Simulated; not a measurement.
# CH6GeSiTe: the cost of one run

Program: the Python package of the program. Level of theory: MP2/def2-SVP. These are calculated values, not measurements.

**1. The system**

Bond lengths: Ge1–Si2 2.262 Å, Si2–C3 1.806 Å, Si2–Te4 2.520 Å, C3–Te4 2.078 Å, Ge1–H5 1.614 Å, Ge1–H6 1.572 Å, Ge1–H7 1.521 Å, Si2–H8 1.512 Å, C3–H9 1.145 Å, C3–H10 1.129 Å. Angles (14 of 19 angles, heavy atoms first): Ge1–Si2–C3 110.9°, Ge1–Si2–Te4 114.0°, C3–Si2–Te4 54.4°, Si2–C3–Te4 80.6°, Si2–Te4–C3 45.0°, Ge1–Si2–H8 124.5°, C3–Si2–H8 115.3°, Te4–Si2–H8 117.2°, Si2–Ge1–H5 109.0°, Si2–Ge1–H6 111.5°, Si2–Ge1–H7 111.5°, Si2–C3–H9 113.6°, Si2–C3–H10 115.2°, Te4–C3–H9 114.4°.

The script holds or builds the structure itself.

**2. The code**

File scan.py:

```python
"""Potential curve of CH6GeSiTe along one bond."""

import dft as az
import matplotlib.pyplot as plt
import numpy as np


def main() -> None:
    geometry_ang = [
        ("Ge", (-1.359, 0.946, 0.3371)),
        ("Si", (0.5121, 0.226, -0.7102)),
        ("C", (1.2577, -1.1565, 0.182)),
        ("Te", (0.424, -2.1917, -1.4158)),
        ("H", (-2.3362, 1.6336, -0.7476)),
        ("H", (-1.0318, 2.0535, 1.4035)),
        ("H", (-2.1069, -0.2025, 0.9966)),
        ("H", (1.4847, 1.1237, -1.4411)),
        ("H", (2.4026, -1.1361, 0.1862)),
        ("H", (0.8359, -1.3472, 1.2122)),
    ]
    system = az.Crystal.molecule()
    for symbol, xyz in geometry_ang:
        system = system.atom(symbol, xyz)

    symbols = [site.symbol for site in system.cartesian_sites]
    start = np.array([site.position_ang for site in system.cartesian_sites])
    axis = (start[7] - start[1]) / np.linalg.norm(start[7] - start[1])
    moving = [7]
    lengths, energies = [1.331, 1.391, 1.451, 1.512, 1.572, 1.633, 1.693, 1.784], []
    for length in lengths:
        xyz = start.copy()
        xyz[moving] += (length - np.linalg.norm(start[7] - start[1])) * axis
        point = az.Crystal.molecule()
        for symbol, place in zip(symbols, xyz):
            point = point.atom(symbol, place.tolist())
        calc = (
            point.calculation()
            .basis(gaussian="def2-SVP")
            .correlation("MP2")
        )
        rep = calc.run(threads=1, pin="off").report
        energies.append(rep["free_energy_ev"])
        print(f"r = {length:6.3f} A  E = {energies[-1]:.5f} eV  <S^2> = {abs(rep['mean_field']['state']['spin_squared']):.3f}")

    # quartic fit about the minimum
    fit = np.polynomial.Polynomial.fit(lengths, np.array(energies) - min(energies), 4).convert()
    roots = [r.real for r in fit.deriv().roots() if abs(r.imag) < 1e-9 and fit.deriv(2)(r.real) > 0]
    r_e = min(roots, key=lambda r: abs(r - lengths[int(np.argmin(energies))]))
    print(f"minimum of the fit at {r_e:.4f} A, force constant {fit.deriv(2)(r_e):.2f} eV/A^2")
    plt.figure(figsize=(4.5, 3))
    plt.plot(lengths, np.array(energies) - min(energies), "o-")
    plt.xlabel("bond length (A)")
    plt.ylabel("E - E(min) (eV)")
    plt.tight_layout()
    plt.savefig("scan.png", dpi=100)


if __name__ == "__main__":
    main()
```

**3. The calls as engine input**

The package turns the script's settings into the engine's input (first run):

```yaml
crystal:
  periodic: [false, false, false]
  atoms:
    - { symbol: Ge, position_ang: [-1.359, 0.946, 0.3371] }
    - { symbol: Si, position_ang: [0.5121, 0.226, -0.7102] }
    - { symbol: C, position_ang: [1.2577, -1.1565, 0.182] }
    - { symbol: Te, position_ang: [0.424, -2.1917, -1.4158] }
    - { symbol: H, position_ang: [-2.3362, 1.6336, -0.7476] }
    - { symbol: H, position_ang: [-1.0318, 2.0535, 1.4035] }
    - { symbol: H, position_ang: [-2.1069, -0.2025, 0.9966] }
    - { symbol: H, position_ang: [1.3682922182474304, 1.0162567903770494, -1.353620617229125] }
    - { symbol: H, position_ang: [2.4026, -1.1361, 0.1862] }
    - { symbol: H, position_ang: [0.8359, -1.3472, 1.2122] }
basis:
  gaussian:
    orbitals: def2-SVP
correlation:
  method: mp2
```

**4. Launch**

On the command line:

```sh
> python scan.py
```

**Question.** How long does this script take on 1 thread of Arm Neoverse V1, shared host, and how much memory does it need?

About 46 s, with a peak of 0.4 GiB.
